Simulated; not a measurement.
# Y2P: one candidate structure, part 2 of 3

Where does Y2P go from the start given, anatase type (I4_1/amd, No. 141)?

DFT PBE, scalar-relativistic, plane waves, PAW. The steps go on from the part before.

## 3. Rough relaxation on the coarse mesh

File input.yaml:

```yaml
crystal:
  lattice:
    - [-2.4488238964, 2.4488238964, 6.1553792735]
    - [2.4488238964, -2.4488238964, 6.1553792735]
    - [2.4488238964, 2.4488238964, -6.1553792735]
  atoms:
    - { symbol: "Y", position: [0.2066, 0.2066, 0.0] }
    - { symbol: "Y", position: [0.9566, 0.4566, 0.5] }
    - { symbol: "Y", position: [0.5434, 0.0434, 0.5] }
    - { symbol: "Y", position: [0.7934, 0.7934, 0.0] }
    - { symbol: P, position: [0.0, 0.0, 0.0] }
    - { symbol: P, position: [0.75, 0.25, 0.5] }
basis:
  ecutwfc: 420
kpoints:
  mp_grid: { grid: [6, 6, 6] }
hamiltonian:
  xc: pbe
scf:
  occupations: { method: gaussian, width: 0.1 }
  lower_state_search: "off"
output:
  forces: true
  stress: true
  eigenvalues: true
relax:
  adjacent_minimum: "off"
  f_tol: 0.04
  max_steps: 70
  cell: { stress_tol: 0.4 }
```

On the command line:

```bash
dft run input.yaml --threads 1 --pin off --max-ram 2560MiB --backend cpu --events-out ev --progress --plain --runs-dir out
```

The log of the run:

```text
Warning: RAYON_NUM_THREADS=1 ignored (pool sized by the plan → 1); use --threads N
basis.fft_grid_basis auto: the FFT boxes are laid along the combinations [[1, 0, 1], [0, 1, 1], [0, 0, 1]] of the cell's own vectors, 4.898, 4.898 and 7.063 Å long. The dense box has 36×36×48 points. Along the cell's own vectors, as sized, it would have 48×48×48, 1.78 times as many. Of the 16 symmetry operations that the crystal satisfies within crystal.symmetry.tolerance (time reversal apart; of a slab, those that keep its plane) the dense box along the cell's own vectors carries 16, and the one as laid loses 12 of those. basis.fft_grid_basis: typed keeps the cell's own vectors: state it where this run's energies or levels are differenced outside the engine with another run's, or held beside a run that keeps those vectors.
Engine: dft, aarch64-unknown-linux-gnu
Pseudopotentials: kind: paw
Pseudopotential: Y, paw, valence charge 11, recommended cutoff 420 eV (normal), Y.paw
Pseudopotential: P, paw, valence charge 5, recommended cutoff 420 eV (normal), P.paw
Functional definition: PBE
  parameter kappa = 0.804
  parameter beta = 0.06672455060314922
  exchange = pbe_x(kappa = kappa, mu = beta*pi^2/3)
  correlation = pbe_c(beta = beta)
Crystal: 6 atoms, lattice volume = 147.649 Å³
Basis set: ecut = 420 eV, 2897 PW (Γ), FFT grids on a1+a3, a2+a3, a3, exchange–correlation on 72×72×96 points (8 copies of the dense FFT grid, shifted against one another)
Bands: 33, of which v1, the nominal top of the filled ones, is band 27 counted from 1 (26 counted from 0)
Symmetry: 16 space group operations
Space group: I41/amd (ITA 141), of the structure as read, at distance tolerance 5.3e-5 Å
k-points: 30 of 216
Non-local potential: Y, projectors of the file, l = 0: 3, l = 1: 2, l = 2: 2, l = 3: 1
Non-local potential: P, projectors of the file, l = 0: 2, l = 1: 2, l = 2: 2
PAW form: soft (Blöchl's): semilocal exchange-correlation on the pseudo side does not see the compensation charge
PAW one-centre angular grid: Y, 590 points (default); XC on 64 Gauss nodes
PAW one-centre angular grid: P, 110 points (default); XC on 64 Gauss nodes
Initial density: superposition of atomic densities (neutral atoms: chi_scale 0, normalization atom), corrected by the library's trained network
Initial wavefunctions: pseudopotential atomic-orbital guess
Functional: x = pbe(κ = 0.804, μ = 0.2195149727645171), c = pbe(β = 0.06672455060314922)
SCF iter   1: F=—  HF=-16907.951878 eV  |F-HF|=—  |Δ(HF+E_count)|=         —  Δρ=3.72e-3  dr2=2.56e-2  ethr=1.77e-3  ⟨swp⟩=7.3  Hψ=4648  notcnv=0
preconditioner: auto → Kerker (q_TF=auto, 2.307 Å⁻¹)  [metal: Δε(μ)=0.014 eV  Ē_g=5.148 eV  σ=0.100 eV  W_gap=0.08  n_scr=32 (ndim 8)  ℏωp=14.3 eV  f_vac=0.000  D(μ)=8.83/eV (n_scr^D=102)]
SCF iter   2: F=—  HF=-16907.949809 eV  |F-HF|=—  |Δ(HF+E_count)|=   2.07e-3  Δρ=2.38e-3  dr2=1.21e-2  ethr=4.75e-5  ⟨swp⟩=2.0  Hψ=1421  notcnv=0
SCF iter   3: F=—  HF=-16907.948563 eV  |F-HF|=—  |Δ(HF+E_count)|=   1.25e-3  Δρ=4.61e-4  dr2=3.76e-4  ethr=2.24e-5  ⟨swp⟩=2.3  Hψ=1245  notcnv=0
SCF iter   4: F=—  HF=-16907.948562 eV  |F-HF|=—  |Δ(HF+E_count)|=   1.70e-6  Δρ=1.31e-4  dr2=3.24e-5  ethr=6.96e-7  ⟨swp⟩=1.9  Hψ=1157  notcnv=0
SCF iter   5: F=—  HF=-16907.948572 eV  |F-HF|=—  |Δ(HF+E_count)|=   1.00e-5  Δρ=2.81e-5  dr2=1.07e-6  ethr=5.99e-8  ⟨swp⟩=2.1  Hψ=1245  notcnv=0
SCF iter   6: F=-16907.948572 eV  HF=-16907.948572 eV  |F-HF|=8.11e-9  |Δ(HF+E_count)|=   4.64e-7  Δρ=5.59e-6  dr2=6.25e-8  ethr=1.85e-10  ⟨swp⟩=9.0  Hψ=4543  notcnv=0
SCF 1 converged in 6 iterations: F = -16907.948572 eV  dr2 = 6.25e-8
relax step   1: F+E_penalty+E_count = -16907.94857203 eV  Δ(F+E_penalty+E_count) = +0.000e0 eV  max|allowed force component| = 1.961e0 eV/Å  Δτ_max = 0.0000 Å  P = +24.027 GPa  Ω = 147.649 Å³  (6 SCF iters, dr2 threshold 1.00e-7 eV, accepted)
Crystal: 6 atoms, lattice volume = 166.691 Å³
Basis set: ecut = 420 eV, 3245 PW (Γ), FFT grids on a1+a3, a2+a3, a3, exchange–correlation on 72×72×96 points (8 copies of the dense FFT grid, shifted against one another)
Initial density: handed on by an earlier stage of this run
Initial wavefunctions: those handed on with the density
iter 1 solved again at ethr=1.39e-3 eV; its pass at ethr=3.10e-3 eV (dr2=7.49e-1 eV) is discarded
SCF iter   1: F=—  HF=-16910.680548 eV  |F-HF|=—  |Δ(HF+E_count)|=         —  Δρ=1.13e-2  dr2=7.46e-1  ethr=1.39e-3  ⟨swp⟩=1.2  Hψ=5487  notcnv=0
preconditioner: auto → Kerker (q_TF=auto, 2.261 Å⁻¹)  [metal: Δε(μ)=0.016 eV  Ē_g=4.825 eV  σ=0.100 eV  W_gap=0.09  n_scr=32 (ndim 8)  ℏωp=13.5 eV  f_vac=0.000  D(μ)=9.37/eV (n_scr^D=102)]
SCF iter   2: F=—  HF=-16910.558219 eV  |F-HF|=—  |Δ(HF+E_count)|=   1.22e-1  Δρ=6.53e-3  dr2=2.74e-1  ethr=1.38e-3  ⟨swp⟩=1.6  Hψ=1017  notcnv=0
SCF iter   3: F=—  HF=-16910.491149 eV  |F-HF|=—  |Δ(HF+E_count)|=   6.71e-2  Δρ=1.28e-3  dr2=4.70e-3  ethr=5.07e-4  ⟨swp⟩=2.3  Hψ=1454  notcnv=0
SCF iter   4: F=—  HF=-16910.490329 eV  |F-HF|=—  |Δ(HF+E_count)|=   8.19e-4  Δρ=4.19e-4  dr2=4.59e-4  ethr=8.71e-6  ⟨swp⟩=2.0  Hψ=1438  notcnv=0
SCF iter   5: F=—  HF=-16910.490294 eV  |F-HF|=—  |Δ(HF+E_count)|=   3.50e-5  Δρ=8.61e-5  dr2=1.47e-5  ethr=8.49e-7  ⟨swp⟩=2.3  Hψ=1316  notcnv=0
SCF iter   6: F=—  HF=-16910.490298 eV  |F-HF|=—  |Δ(HF+E_count)|=   4.28e-6  Δρ=1.99e-5  dr2=9.04e-7  ethr=2.73e-8  ⟨swp⟩=2.3  Hψ=1421  notcnv=0
SCF iter   7: F=-16910.490299 eV  HF=-16910.490299 eV  |F-HF|=2.17e-9  |Δ(HF+E_count)|=   2.39e-7  Δρ=4.28e-6  dr2=4.81e-8  ethr=1.11e-9  ⟨swp⟩=9.1  Hψ=4357  notcnv=0
SCF 2 converged in 7 iterations: F = -16910.490299 eV  dr2 = 4.81e-8
relax step   2: F+E_penalty+E_count = -16910.49029869 eV  Δ(F+E_penalty+E_count) = -2.542e0 eV  max|allowed force component| = 8.954e-1 eV/Å  Δτ_max = 0.0990 Å  P = +8.434 GPa  Ω = 166.691 Å³  energy of the carried Pulay correction = -1.155e-3 eV  (7 SCF iters, dr2 threshold 6.00e-7 eV, accepted)
Crystal: 6 atoms, lattice volume = 173.097 Å³
Basis set: ecut = 420 eV, 3333 PW (Γ), FFT grids on a1+a3, a2+a3, a3, exchange–correlation on 72×72×96 points (8 copies of the dense FFT grid, shifted against one another)
iter 1 solved again at ethr=7.05e-4 eV; its pass at ethr=3.10e-3 eV (dr2=3.81e-1 eV) is discarded
SCF iter   1: F=—  HF=-16911.806707 eV  |F-HF|=—  |Δ(HF+E_count)|=         —  Δρ=1.02e-2  dr2=3.83e-1  ethr=7.05e-4  ⟨swp⟩=1.2  Hψ=6495  notcnv=0
preconditioner: auto → Kerker (q_TF=auto, 2.247 Å⁻¹)  [metal: Δε(μ)=0.037 eV  Ē_g=4.806 eV  σ=0.100 eV  W_gap=0.20  n_scr=32 (ndim 8)  ℏωp=13.2 eV  f_vac=0.000  D(μ)=7.47/eV (n_scr^D=68)]
SCF iter   2: F=—  HF=-16911.749140 eV  |F-HF|=—  |Δ(HF+E_count)|=   5.76e-2  Δρ=5.74e-3  dr2=1.37e-1  ethr=7.05e-4  ⟨swp⟩=1.6  Hψ=1030  notcnv=0
SCF iter   3: F=—  HF=-16911.718726 eV  |F-HF|=—  |Δ(HF+E_count)|=   3.04e-2  Δρ=8.86e-4  dr2=2.83e-3  ethr=2.54e-4  ⟨swp⟩=2.2  Hψ=1367  notcnv=0
SCF iter   4: F=—  HF=-16911.718113 eV  |F-HF|=—  |Δ(HF+E_count)|=   6.13e-4  Δρ=2.78e-4  dr2=2.23e-4  ethr=5.24e-6  ⟨swp⟩=2.0  Hψ=1514  notcnv=0  defer=1
SCF iter   5: F=—  HF=-16911.718084 eV  |F-HF|=—  |Δ(HF+E_count)|=   2.95e-5  Δρ=5.65e-5  dr2=8.28e-6  ethr=4.12e-7  ⟨swp⟩=2.0  Hψ=1115  notcnv=0  defer=1
SCF iter   6: F=-16911.718084 eV  HF=-16911.718084 eV  |F-HF|=7.91e-8  |Δ(HF+E_count)|=   4.41e-7  Δρ=1.38e-5  dr2=3.52e-7  ethr=1.11e-9  ⟨swp⟩=10.5  Hψ=5069  notcnv=0
SCF 3 converged in 6 iterations: F = -16911.718084 eV  dr2 = 3.52e-7
relax step   3: F+E_penalty+E_count = -16911.71808441 eV  Δ(F+E_penalty+E_count) = -1.228e0 eV  max|allowed force component| = 3.638e-1 eV/Å  Δτ_max = 0.1924 Å  P = +1.566 GPa  Ω = 173.097 Å³  energy of the carried Pulay correction = -1.513e-3 eV  (6 SCF iters, dr2 threshold 6.00e-7 eV, accepted)
Crystal: 6 atoms, lattice volume = 170.766 Å³
Basis set: ecut = 420 eV, 3331 PW (Γ), FFT grids on a1+a3, a2+a3, a3, exchange–correlation on 72×72×96 points (8 copies of the dense FFT grid, shifted against one another)
iter 1 solved again at ethr=1.78e-4 eV; its pass at ethr=3.10e-3 eV (dr2=9.62e-2 eV) is discarded
SCF iter   1: F=—  HF=-16912.098526 eV  |F-HF|=—  |Δ(HF+E_count)|=         —  Δρ=6.43e-3  dr2=9.67e-2  ethr=1.78e-4  ⟨swp⟩=1.7  Hψ=6619  notcnv=0
preconditioner: auto → Kerker (q_TF=auto, 2.252 Å⁻¹)  [metal: Δε(μ)=0.006 eV  Ē_g=4.826 eV  σ=0.100 eV  W_gap=0.03  n_scr=32 (ndim 8)  ℏωp=13.3 eV  f_vac=0.000  D(μ)=6.71/eV (n_scr^D=60)]
SCF iter   2: F=—  HF=-16912.085214 eV  |F-HF|=—  |Δ(HF+E_count)|=   1.33e-2  Δρ=3.65e-3  dr2=3.45e-2  ethr=1.78e-4  ⟨swp⟩=1.6  Hψ=1015  notcnv=0
SCF iter   3: F=—  HF=-16912.078794 eV  |F-HF|=—  |Δ(HF+E_count)|=   6.42e-3  Δρ=6.01e-4  dr2=1.31e-3  ethr=6.39e-5  ⟨swp⟩=2.0  Hψ=1267  notcnv=0
SCF iter   4: F=—  HF=-16912.078584 eV  |F-HF|=—  |Δ(HF+E_count)|=   2.11e-4  Δρ=1.65e-4  dr2=7.91e-5  ethr=2.42e-6  ⟨swp⟩=2.2  Hψ=1263  notcnv=0
SCF iter   5: F=—  HF=-16912.078564 eV  |F-HF|=—  |Δ(HF+E_count)|=   1.94e-5  Δρ=3.71e-5  dr2=2.80e-6  ethr=1.47e-7  ⟨swp⟩=2.0  Hψ=1181  notcnv=0
SCF iter   6: F=-16912.078564 eV  HF=-16912.078564 eV  |F-HF|=1.03e-8  |Δ(HF+E_count)|=   2.63e-7  Δρ=8.51e-6  dr2=1.46e-7  ethr=1.11e-9  ⟨swp⟩=9.3  Hψ=4545  notcnv=0
SCF 4 converged in 6 iterations: F = -16912.078564 eV  dr2 = 1.46e-7
relax step   4: F+E_penalty+E_count = -16912.07856431 eV  Δ(F+E_penalty+E_count) = -3.605e-1 eV  max|allowed force component| = 8.455e-2 eV/Å  Δτ_max = 0.1431 Å  P = -0.023 GPa  Ω = 170.766 Å³  energy of the carried Pulay correction = -1.385e-3 eV  (6 SCF iters, dr2 threshold 6.00e-7 eV, accepted)
Crystal: 6 atoms, lattice volume = 166.671 Å³
Basis set: ecut = 420 eV, 3243 PW (Γ), FFT grids on a1+a3, a2+a3, a3, exchange–correlation on 72×72×96 points (8 copies of the dense FFT grid, shifted against one another)
iter 1 solved again at ethr=7.48e-5 eV; its pass at ethr=3.10e-3 eV (dr2=4.04e-2 eV) is discarded
SCF iter   1: F=—  HF=-16912.155275 eV  |F-HF|=—  |Δ(HF+E_count)|=         —  Δρ=4.71e-3  dr2=4.06e-2  ethr=7.48e-5  ⟨swp⟩=1.8  Hψ=6518  notcnv=0
preconditioner: auto → Kerker (q_TF=auto, 2.261 Å⁻¹)  [metal: Δε(μ)=0.084 eV  Ē_g=4.808 eV  σ=0.100 eV  W_gap=0.41  n_scr=30 (ndim 8)  ℏωp=13.5 eV  f_vac=0.000  D(μ)=4.45/eV (n_scr^D=30)]
SCF iter   2: F=—  HF=-16912.150094 eV  |F-HF|=—  |Δ(HF+E_count)|=   5.18e-3  Δρ=2.72e-3  dr2=1.43e-2  ethr=7.48e-5  ⟨swp⟩=1.3  Hψ=1002  notcnv=0
SCF iter   3: F=—  HF=-16912.147986 eV  |F-HF|=—  |Δ(HF+E_count)|=   2.11e-3  Δρ=4.38e-4  dr2=5.11e-4  ethr=2.66e-5  ⟨swp⟩=2.0  Hψ=1326  notcnv=0
SCF iter   4: F=—  HF=-16912.147964 eV  |F-HF|=—  |Δ(HF+E_count)|=   2.22e-5  Δρ=1.11e-4  dr2=4.02e-5  ethr=9.46e-7  ⟨swp⟩=2.1  Hψ=1294  notcnv=0
SCF iter   5: F=—  HF=-16912.147958 eV  |F-HF|=—  |Δ(HF+E_count)|=   6.52e-6  Δρ=2.92e-5  dr2=1.85e-6  ethr=7.44e-8  ⟨swp⟩=2.3  Hψ=1367  notcnv=0
SCF iter   6: F=-16912.147957 eV  HF=-16912.147957 eV  |F-HF|=8.21e-8  |Δ(HF+E_count)|=   3.72e-8  Δρ=7.17e-6  dr2=1.54e-7  ethr=1.11e-9  ⟨swp⟩=8.9  Hψ=4453  notcnv=0
SCF 5 converged in 6 iterations: F = -16912.147957 eV  dr2 = 1.54e-7
relax step   5: F+E_penalty+E_count = -16912.14795738 eV  Δ(F+E_penalty+E_count) = -6.939e-2 eV  max|allowed force component| = 7.290e-2 eV/Å  Δτ_max = 0.1038 Å  P = +0.010 GPa  Ω = 166.671 Å³  energy of the carried Pulay correction = -1.154e-3 eV  (6 SCF iters, dr2 threshold 6.00e-7 eV, accepted)
Crystal: 6 atoms, lattice volume = 167.382 Å³
iter 1 solved again at ethr=2.40e-6 eV; its pass at ethr=3.10e-3 eV (dr2=1.30e-3 eV) is discarded
SCF iter   1: F=—  HF=-16912.150076 eV  |F-HF|=—  |Δ(HF+E_count)|=         —  Δρ=7.91e-4  dr2=1.20e-3  ethr=2.40e-6  ⟨swp⟩=3.0  Hψ=5504  notcnv=0
preconditioner: auto → Kerker (q_TF=auto, 2.259 Å⁻¹)  [metal: Δε(μ)=0.091 eV  Ē_g=4.864 eV  σ=0.100 eV  W_gap=0.47  n_scr=30 (ndim 8)  ℏωp=13.5 eV  f_vac=0.000  D(μ)=4.76/eV (n_scr^D=30)]
SCF iter   2: F=—  HF=-16912.149920 eV  |F-HF|=—  |Δ(HF+E_count)|=   1.56e-4  Δρ=4.34e-4  dr2=3.84e-4  ethr=2.23e-6  ⟨swp⟩=1.8  Hψ=1065  notcnv=0
SCF iter   3: F=—  HF=-16912.149846 eV  |F-HF|=—  |Δ(HF+E_count)|=   7.33e-5  Δρ=7.29e-5  dr2=2.58e-5  ethr=7.12e-7  ⟨swp⟩=2.0  Hψ=1273  notcnv=0
SCF iter   4: F=—  HF=-16912.149851 eV  |F-HF|=—  |Δ(HF+E_count)|=   4.26e-6  Δρ=2.73e-5  dr2=2.06e-6  ethr=4.79e-8  ⟨swp⟩=2.0  Hψ=1301  notcnv=0
SCF iter   5: F=-16912.149850 eV  HF=-16912.149850 eV  |F-HF|=4.10e-9  |Δ(HF+E_count)|=   5.11e-7  Δρ=7.20e-6  dr2=8.92e-8  ethr=6.15e-10  ⟨swp⟩=8.2  Hψ=4440  notcnv=0
SCF 6 converged in 5 iterations: F = -16912.149850 eV  dr2 = 8.92e-8
relax step   6: F+E_penalty+E_count = -16912.14985004 eV  Δ(F+E_penalty+E_count) = -1.893e-3 eV  max|allowed force component| = 1.723e-2 eV/Å  Δτ_max = 0.0201 Å  P = -0.001 GPa  Ω = 167.382 Å³  energy of the carried Pulay correction = -1.195e-3 eV  (5 SCF iters, dr2 threshold 3.32e-7 eV, accepted)
Basis set: ecut = 420 eV, 3243 PW (Γ), FFT grids on a1+a3, a2+a3, a3, exchange–correlation on 80×80×96 points (8 copies of the dense FFT grid, shifted against one another)
Initial wavefunctions: pseudopotential atomic-orbital guess (no wavefunctions were taken with the density)
iter 1 solved again at ethr=8.83e-8 eV; its pass at ethr=3.10e-3 eV (dr2=4.77e-5 eV) is discarded
SCF iter   1: F=—  HF=-16912.158368 eV  |F-HF|=—  |Δ(HF+E_count)|=         —  Δρ=2.11e-4  dr2=8.45e-6  ethr=8.83e-8  ⟨swp⟩=4.5  Hψ=7626  notcnv=0
preconditioner: auto → Kerker (q_TF=auto, 2.259 Å⁻¹)  [metal: Δε(μ)=0.089 eV  Ē_g=4.857 eV  σ=0.100 eV  W_gap=0.46  n_scr=30 (ndim 8)  ℏωp=13.5 eV  f_vac=0.000  D(μ)=4.76/eV (n_scr^D=30)]
SCF iter   2: F=—  HF=-16912.158410 eV  |F-HF|=—  |Δ(HF+E_count)|=   4.19e-5  Δρ=1.14e-4  dr2=2.54e-6  ethr=1.56e-8  ⟨swp⟩=2.0  Hψ=1285  notcnv=0
SCF iter   3: F=—  HF=-16912.158457 eV  |F-HF|=—  |Δ(HF+E_count)|=   4.74e-5  Δρ=3.42e-6  dr2=1.53e-8  ethr=4.70e-9  ⟨swp⟩=2.0  Hψ=1332  notcnv=0
SCF iter   4: F=-16912.158457 eV  HF=-16912.158457 eV  |F-HF|=8.29e-10  |Δ(HF+E_count)|=   1.40e-9  Δρ=6.48e-7  dr2=1.80e-9  ethr=7.11e-12  ⟨swp⟩=8.1  Hψ=4258  notcnv=0
SCF 7 converged in 4 iterations: F = -16912.158457 eV  dr2 = 1.80e-9
relax step   7: F+E_penalty+E_count = -16912.15845696 eV  Δ(F+E_penalty+E_count) = -8.607e-3 eV  max|allowed force component| = 1.735e-2 eV/Å  Δτ_max = 0.0000 Å  P = +0.078 GPa  Ω = 167.382 Å³  stress off target by 1.08e-1 GPa  SCF on the basis re-selected at this cell (its energy is not comparable with the rows above)  (4 SCF iters)
basis re-selected at this cell: Δ(F+E_penalty+E_count) = -8.607e-3 eV, ΔP = +0.079 GPa vs the last step (what re-selecting the basis moved, of the pressure what is left beyond the Pulay correction that the steps carried, after the strain that the cell walked since its last selection, with what the two solves' SCF thresholds leave and, on support functions, any second-order correction that the steps lacked; it is no measure of the basis error at this ecutwfc). The dense FFT grid was sized anew with the basis: this SCF ran on 40×40×48 points, the steps before it on 36×36×48, so part of this shift can come from that change (see relax.cell in the input reference). This SCF's stress stands 1.08e-1 GPa from its target on what of the cell is left free (relax.cell.stress_tol is 4.00e-1 GPa) and its largest allowed force component is 1.73e-2 eV/Å (relax.f_tol is 4.00e-2 eV/Å): within both
SCF converged after 4 iterations
Free energy (F): -16912.158457 eV
Harris-Foulkes:  -16912.158457 eV  (|F-HF|=8.29e-10)
Internal energy: -16912.134683 eV  (E = F + TS)
E sigma→0 (E₀):  -16912.146570 eV
Entropy (-TS):   -0.023774 eV (-3.962 meV/atom)
Fermi energy:    8.959879 eV
--- Per-component energies (eV) ---
  E_band       = -485.212583
  E_kinetic    = 1361.643466
  E_local      = -2730.802858  (includes V_loc(G=0)·N_el)
  E_nonlocal   = 266.539828
  E_hartree    = 882.539411
  E_xc         = -817.993175
  E_vxc        = -919.967251  (∫ρ·V_xc dr)
  E_paw        = -12440.027772  (= ΣΔE_a)
  E_vpaw       = -227.703643  (= ΣTr[D̂ρ^β])
  E_aug_tail   = 0.000019  (compensation charges beyond the density's cutoff)
  E_ewald      = -3434.033600
  E_smearing   = -0.023774  (= −TS)
  E_closure    = -0.000000  (closes the sum)
  Σ components = -16912.158457   (vs F -16912.158457, Δ=0.00e0)
--- Forces (eV/Å), atoms counted from 1 ---
  atom   1  Y     -0.00000000     0.00000000     0.01734692
  atom   2  Y      0.00000000     0.00000000     0.01734692
  atom   3  Y      0.00000000     0.00000000    -0.01734692
  atom   4  Y     -0.00000000     0.00000000    -0.01734692
  atom   5  P      0.00000000     0.00000000     0.00000000
  atom   6  P     -0.00000000     0.00000000     0.00000000
  max |Σ_I F_I| component: 1.39e-17 eV/Å
--- Stress (GPa, compression-positive) ---
        0.063127       0.000000      -0.000000
        0.000000       0.063127      -0.000000
       -0.000000      -0.000000       0.107848
  P = ⅓ Tr σ = 0.0780 GPa (0.780 kbar)
--- Band table (eV; the first three rows and the last of 30) ---
  k-point 0: bands = ["-33.8035", "-33.7723", "-33.7722", "-33.7719", "-13.9438", "-13.8704", "-13.8704", "-13.8691", "-13.8691", "-13.7967", "-13.7963", "-13.7921", "-13.7921", "-13.6875", "-13.6875", "-13.6842", "-1.7540", "-1.0930", "5.7743", "6.5312", "6.5312", "6.6672", "6.7340", "6.7340", "6.8320", "8.0846", "8.3307", "9.9408", "9.9408", "10.1884", "10.7346", "10.8641", "10.8641"]
  k-point 1: bands = ["-33.7995", "-33.7742", "-33.7741", "-33.7720", "-13.9234", "-13.9139", "-13.9128", "-13.8356", "-13.8345", "-13.8280", "-13.7800", "-13.7732", "-13.7602", "-13.7275", "-13.6983", "-13.6891", "-1.5476", "-0.9552", "5.4889", "5.7732", "6.1417", "6.1437", "6.4497", "6.9209", "7.3005", "8.3780", "8.6050", "9.8879", "9.9281", "10.0701", "10.1510", "10.5273", "10.9068"]
  k-point 2: bands = ["-33.7898", "-33.7779", "-33.7779", "-33.7739", "-13.9744", "-13.9702", "-13.8824", "-13.8695", "-13.8385", "-13.7748", "-13.7688", "-13.7417", "-13.7374", "-13.7279", "-13.7259", "-13.6938", "-1.0633", "-0.6904", "4.8737", "4.9320", "5.4338", "5.4924", "6.1797", "6.5292", "8.0352", "8.7088", "9.2908", "9.3519", "9.4270", "10.0180", "10.3847", "10.5930", "10.8071"]
  k-point 29: bands = ["-33.7877", "-33.7877", "-33.7722", "-33.7722", "-13.9478", "-13.9478", "-13.8285", "-13.8285", "-13.7938", "-13.7938", "-13.7843", "-13.7843", "-13.7410", "-13.7410", "-13.7357", "-13.7357", "-1.4016", "-1.4016", "5.7847", "5.7847", "6.3786", "6.3786", "7.6604", "7.6604", "7.6913", "7.6913", "8.0614", "8.0614", "8.9333", "8.9333", "11.2289", "11.2289", "11.4116"]
--- Relaxed structure (6 steps of the walk, 6 accepted, 1 SCFs on fresh bases) ---
  F+E_penalty+E_count = -16912.15845696 eV   max|allowed force component| = 1.735e-2 eV/Å   (the final SCF, on the basis selected at the relaxed cell)
  cell:  # Å, volume = 167.3825 Å³
    - [-2.758913135369748, 2.758913135369748, 5.497609744598779]
    - [2.758913135369748, -2.758913135369748, 5.497609744598779]
    - [2.758913135369748, 2.758913135369748, -5.497609744598779]
  atoms:
    - { symbol: Y, position: [0.24869190568588173, 0.24869190568588173, -7.536611156371433e-34] }
    - { symbol: Y, position: [0.9986919056858818, 0.4986919056858819, 0.5] }
    - { symbol: Y, position: [0.5013080943141182, 0.0013080943141183217, 0.49999999999999994] }
    - { symbol: Y, position: [0.7513080943141185, 0.7513080943141185, -1.8290510970249467e-34] }
    - { symbol: P, position: [-1.8788156926360868e-19, -1.8788156926360796e-19, 8.6931714412404e-34] }
    - { symbol: P, position: [0.7499999999999999, 0.25000000000000006, 0.49999999999999994] }
```

Wall time 69 s (1 thread of Arm Neoverse V1, shared host); peak memory 0.47 GiB.

Relaxation path:

| step | energy from step 1 (eV/cell) | largest force component (eV/Å) | pressure (GPa) | volume (Å³) |
| --- | --- | --- | --- | --- |
| 1 | 0.0000 | 1.9615 | 24.03 | 147.65 |
| 2 | -2.5417 | 0.8954 | 8.43 | 166.69 |
| 3 | -3.7695 | 0.3638 | 1.57 | 173.10 |
| 4 | -4.1300 | 0.0846 | -0.02 | 170.77 |
| 5 | -4.1994 | 0.0729 | 0.01 | 166.67 |
| 6 | -4.2013 | 0.0172 | 0.00 | 167.38 |
| 7 | -4.2099 | 0.0173 | 0.08 | 167.38 |

Step 1 is the start. Step 7 repeats the geometry before it on a plane-wave basis chosen anew for that cell, so its energy need not be comparable with the rows above.

Lengths and angles in the start's conventional setting:

|  | before | after | change |
| --- | --- | --- | --- |
| a (Å) | 4.898 | 5.518 | +12.7 % |
| b (Å) | 4.898 | 5.518 | +12.7 % |
| c (Å) | 12.311 | 10.995 | -10.7 % |
| volume (Å³/atom) | 24.61 | 27.90 | +13.4 % |
| shortest distance (Å) | 2.506 | 2.734 | +9.1 % |
| space group (0.01 Å) | I4_1/amd | I4_1/amd | same |

The run keeps the 16 symmetry operations of the start, so it could not have lowered the symmetry.

[end of part 2 of 3]
